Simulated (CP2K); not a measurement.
# CH3F3Si (methyltrifluorosilane): GFN1-xTB, part 2 of 2

CP2K 2026.2.

## 3. The doublet cation at the same level

The input, mol.inp:

```
&GLOBAL
  PROJECT mol
  RUN_TYPE ENERGY
  PRINT_LEVEL MEDIUM
&END GLOBAL
&FORCE_EVAL
  METHOD Quickstep
  &DFT
    CHARGE 1
    MULTIPLICITY 2
    SPIN_POLARIZED T
    &QS
      METHOD XTB
      EPS_DEFAULT 1.0E-10
      &XTB
        GFN_TYPE 1
        CHECK_ATOMIC_CHARGES F
      &END XTB
    &END QS
    &POISSON
      PERIODIC NONE
      POISSON_SOLVER ANALYTIC
    &END POISSON
    &SCF
      SCF_GUESS ATOMIC
      EPS_SCF 1.0E-07
      MAX_SCF 40
      &OT
        MINIMIZER DIIS
        PRECONDITIONER FULL_ALL
      &END OT
      &OUTER_SCF
        EPS_SCF 1.0E-07
        MAX_SCF 8
      &END OUTER_SCF
    &END SCF
    &PRINT
      &MOMENTS
        PERIODIC F
        REFERENCE COM
        MAX_MOMENT 1
      &END MOMENTS
      &MO_CUBES
        NLUMO 3
        NHOMO -1
        WRITE_CUBE F
      &END MO_CUBES
      &HIRSHFELD OFF
      &END HIRSHFELD
    &END PRINT
  &END DFT
  &SUBSYS
    &CELL
      ABC 11.6 10.9 11.5
      PERIODIC NONE
    &END CELL
    &COORD
      C      4.842900     5.051900     6.470150
      Si     6.351000     5.376100     5.489750
      F      7.621600     4.687400     6.125350
      F      6.217600     4.831600     4.013750
      F      6.662200     6.920600     5.388350
      H      4.646000     3.979400     6.525650
      H      4.957900     5.434500     7.486250
      H      3.978400     5.538300     6.014050
    &END COORD
  &END SUBSYS
&END FORCE_EVAL
```

Command:

```
$ OMP_NUM_THREADS=1 cp2k.psmp mol.inp > mol.out
```

Standard output:

```text
CP2K| version string:                                       CP2K version 2026.2
 CP2K| Input file name                                                   mol.inp

 GLOBAL| Basis set file name                                           BASIS_SET
 GLOBAL| Potential file name                                           POTENTIAL
 GLOBAL| Coordinate file name                                      __STD_INPUT__
 GLOBAL| Method name                                                        CP2K
 GLOBAL| Project name                                                        mol
 GLOBAL| Run type                                                         ENERGY
 GLOBAL| FFT library                                                       FFTW3
 GLOBAL| Diagonalization library                                       ScaLAPACK
 GLOBAL| Global print level                                               MEDIUM
 GLOBAL| Total number of message passing processes                             1
 GLOBAL| Number of threads for this process                                    1
 GLOBAL| CPU model name                                                  UNKNOWN

 CELL| Volume [angstrom^3]:                                          1454.060000
 CELL| Vector a [angstrom]:      11.600     0.000     0.000   |a| =    11.600000
 CELL| Vector b [angstrom]:       0.000    10.900     0.000   |b| =    10.900000
 CELL| Vector c [angstrom]:       0.000     0.000    11.500   |c| =    11.500000
 CELL| Angle (b,c), alpha [degree]:                                    90.000000
 CELL| Angle (a,c), beta  [degree]:                                    90.000000
 CELL| Angle (a,b), gamma [degree]:                                    90.000000
 CELL| Numerically orthorhombic:                                             YES
 CELL| Periodicity                                                          NONE

 GENERATE|  Preliminary Number of Bonds generated:                             0
 GENERATE|  Achieved consistency in connectivity generation.

 xTB| Parameter file                                             xTB1_parameters
 xTB| Basis expansion STO-NG                                                   6
 xTB| Basis expansion STO-NG for Hydrogen                                      4
 xTB| Repulsive pair potential accuracy                               0.1000E-09
 xTB| Repulsive enhancement factor                                      0.000000
 xTB| Halogen interaction potential                                            T
 xTB| Halogen interaction potential cutoff radius                         20.000
 xTB| Nonbonded interactions                                                   F
 xTB| vdW potential type:                                              DFTD3(BJ)
 xTB| D3 Dispersion: Parameter                                         dftd3.dat
 xTB| Huckel constants ks kp kd                        1.850     2.250     2.000
 xTB| Huckel constants ksp k2sh                                  2.080     2.850
 xTB| Mataga-Nishimoto exponent                                            2.000
 xTB| Repulsion potential exponent                                         1.500
 xTB| Coordination number scaling kcn(s) kcn(p) kc     0.006    -0.003    -0.005
 xTB| Electronegativity scaling                                           -0.007
 xTB| Halogen potential scaling kxr kx2                          1.300     0.440
 xTB| SCC mixer:                                                       AUTO
 xTB| tblite accuracy:                                                 1.000E+00
 xTB| tblite SCC mixer damping:                                            0.400
 xTB| tblite SCC mixer iterations:                                           250
 xTB| tblite SCC mixer memory:                                               250
 xTB| tblite SCC mixer solver:                                         GVD
 xTB| tblite SCC mixer omega0:                                         1.000E-02
 xTB| tblite SCC mixer min weight:                                     1.000E+00
 xTB| tblite SCC mixer max weight:                                     1.000E+05
 xTB| tblite SCC mixer weight factor:                                  1.000E-02

 vdW POTENTIAL|                                                   Pair Potential
 vdW POTENTIAL|          DFT-D3 (Version 3.1)
 vdW POTENTIAL|          Potential Form: S. Grimme et al, JCP 132: 154104 (2010)
 vdW POTENTIAL|          BJ Damping: S. Grimme et al, JCC 32: 1456 (2011)
 vdW POTENTIAL|          Cutoff Radius [Bohr]:                             15.00
 vdW POTENTIAL|          s6 Scaling Factor:                               1.0000
 vdW POTENTIAL|          a1 Damping Factor:                               0.6300
 vdW POTENTIAL|          s8 Scaling Factor:                               2.4000
 vdW POTENTIAL|          a2 Damping Factor:                               5.0000
 vdW POTENTIAL|          Cutoff for CN calculation:                   0.1000E-05

 ATOMIC KIND INFORMATION

  1. Atomic kind: C                                     Number of atoms:       1

     Orbital Basis Set                                             Carbon_STO-6G

       Number of orbital shell sets:                                           2
       Number of orbital shells:                                               2
       Number of primitive Cartesian functions:                               12
       Number of Cartesian basis functions:                                    4
       Number of spherical basis functions:                                    4
       Norm type:                                                              2

[... 120 lines left out ...]
 Number of orbital functions:                                                 31
 Number of independent orbital functions:                                     31

 SCF WAVEFUNCTION OPTIMIZATION

  ----------------------------------- OT ---------------------------------------
  Minimizer      : DIIS                : direct inversion
                                         in the iterative subspace
                                         using   7 DIIS vectors
                                         safer DIIS on
  Preconditioner : FULL_ALL            : diagonalization, state selective
  Precond_solver : DEFAULT
  stepsize       :    0.15000000                  energy_gap     :    0.08000000
  eps_taylor     :   0.10000E-15                  max_taylor     :             4
  ----------------------------------- OT ---------------------------------------

  Step     Update method      Time    Convergence         Total energy    Change
  ------------------------------------------------------------------------------
     1 OT DIIS     0.15E+00    0.0     0.14725872       -20.2853900459 -2.03E+01
     2 OT SD       0.15E+00    0.0     0.45192835       -20.7734731843 -4.88E-01
     3 OT DIIS     0.15E+00    0.0     0.77363222       -21.2591815880 -4.86E-01
[... 36 lines of this table left out ...]
    40 OT DIIS     0.15E+00    0.0     0.00000009       -20.6328717179 -6.89E-13

  *** SCF run converged in    40 steps ***

  Core Hamiltonian energy:                                    -20.86698945295796
  Repulsive potential energy:                                   0.10904079827407
  Electronic energy:                                            0.10356572831177
  DFTB3 3rd order energy:                                       0.02342970901838
  Dispersion energy:                                           -0.00191850052874
  Correction for halogen bonding:                               0.00000000000000

  Total energy:                                               -20.63287171788248

  outer SCF iter =    1 RMS gradient =   0.92E-07 energy =        -20.6328717179
  outer SCF loop converged in   1 iterations or   40 steps

 MULLIKEN POPULATION ANALYSIS

 # Atom  Element  Kind  Atomic population (alpha,beta)   Net charge  Spin moment
      1   C          1           2.215516     1.717749     0.066735     0.497767
      2   Si         2           1.695647     1.526008     0.778344     0.169639
      3   F          3           3.595925     3.503256    -0.099181     0.092669
[... 4 lines of this table left out ...]
      8   H          4           0.433679     0.415500     0.150821     0.018179
 # Total charge and spin        16.000000    15.000000     1.000000

 TB_DIPOLE| Dipole type                                             non-periodic
 TB_DIPOLE| Ref. Point [Bohr]      12.07507288      10.17511575      10.32632245
 TB_DIPOLE| Moment [a.u.]          -2.09427472      -0.45015795       1.36166674
 TB_DIPOLE| Moment [Debye]         -5.32311486      -1.14418727       3.46101131
 TB_DIPOLE| Derivative [a.u.]       0.00000000       0.00000000       0.00000000

 -------------------------------------------------------------------------------
 ----                             MULTIGRID INFO                            ----
 -------------------------------------------------------------------------------
 total grid count     :          3422              cutoff [a.u.]            1.00

 PW_GRID| Information for grid number                                          2
 PW_GRID| Cutoff [a.u.]                                                      1.0
 PW_GRID| spherical cutoff:                                                   NO
 PW_GRID|   Bounds   1             -4       4                Points:           9
 PW_GRID|   Bounds   2             -4       4                Points:           9
 PW_GRID|   Bounds   3             -4       4                Points:           9
 PW_GRID| Volume element (a.u.^3)   13.46         Volume (a.u.^3)      9812.4834
 PW_GRID| Grid span                                                    FULLSPACE

 POISSON| Solver                                                        ANALYTIC
 POISSON| Periodicity                                                       NONE

  Eigenvalues of the occupied subspace spin            1
 ---------------------------------------------
      -1.08745646     -1.08465744     -1.08465115     -0.89807387
      -0.83739948     -0.80464173     -0.80463791     -0.80090049
      -0.79595977     -0.79595675     -0.77517541     -0.77516879
      -0.76822778     -0.76822463     -0.76610677     -0.73230332
 Fermi Energy [eV] :  -19.926987

  Eigenvalues of the occupied subspace spin            2
 ---------------------------------------------
      -1.08745646     -1.08465744     -1.08465115     -0.89807387
      -0.83739948     -0.80464173     -0.80463791     -0.80090049
      -0.79595977     -0.79595675     -0.77517541     -0.77516879
      -0.76822778     -0.76822463     -0.76610677
 Fermi Energy [eV] :  -20.846825

 ENERGY| Total FORCE_EVAL ( QS ) energy [hartree]            -20.632871717882477

 MEMORY| Estimated peak process memory [MiB]                                 154

 -------------------------------------------------------------------------------
 ----                             MULTIGRID INFO                            ----
 -------------------------------------------------------------------------------
 total grid count     :          8647              cutoff [a.u.]            1.00

 -------------------------------------------------------------------------------
 -                                                                             -
 -                                T I M I N G                                  -
 -                                                                             -
 -------------------------------------------------------------------------------
 SUBROUTINE                       CALLS  ASD         SELF TIME        TOTAL TIME
                                MAXIMUM       AVERAGE  MAXIMUM  AVERAGE  MAXIMUM
 CP2K                                 1  1.0    0.006    0.006    0.839    0.839
 qs_energies                          1  2.0    0.000    0.000    0.754    0.754
 scf_env_do_scf                       1  3.0    0.000    0.000    0.743    0.743
 scf_env_do_scf_inner_loop           40  4.0    0.003    0.003    0.732    0.732
 qs_scf_new_mos                      40  5.0    0.000    0.000    0.692    0.692
 qs_scf_loop_do_ot                   40  6.0    0.000    0.000    0.692    0.692
 ot_scf_mini                         40  7.0    0.001    0.001    0.664    0.664
 dbcsr_multiply_generic            2046 10.2    0.037    0.037    0.603    0.603
 ot_mini                             40  8.0    0.000    0.000    0.458    0.458
 qs_ot_get_derivative                80  9.0    0.000    0.000    0.367    0.367
 make_m2s                          4092 11.2    0.017    0.017    0.242    0.242
 multiply_cannon                   2046 11.2    0.109    0.109    0.181    0.181
 qs_ot_get_derivative_diag           51 10.0    0.001    0.001    0.156    0.156
 qs_ot_get_derivative_taylor         29 10.0    0.001    0.001    0.139    0.139
 qs_ot_get_p                         82  8.0    0.000    0.000    0.136    0.136
 -------------------------------------------------------------------------------

 -------------------------------------------------------------------------------
```

It took 1.1 s on 1 thread of Arm Neoverse V1, shared host; peak memory 0.15 GiB.

## 4. Summary of results

What follows sums up all 2 parts.

Level: GFN1-xTB.

```
                                                  quantity         value
                             singlet CH3F3Si: total energy  -21.23631 Eh
singlet CH3F3Si: dipole moment (from atomic charges alone)        2.47 D
                              singlet CH3F3Si: HOMO energy     -12.93 eV
                        singlet CH3F3Si: dispersion energy  -5.04 kJ/mol
                              doublet cation: total energy  -20.63287 Eh
        doublet cation: HOMO energy (highest over α and β)     -19.93 eV
                         doublet cation: dispersion energy  -5.04 kJ/mol
        vertical ionisation energy (to the doublet cation)     16.420 eV
```

The vertical ionisation energy comes to 16.42 eV (379 kcal/mol). No empirical shift is applied, and without it xTB methods put this difference several eV too high. The dipole (singlet CH3F3Si) comes from point charges on the atoms alone, without atomic dipoles, so it is partial.
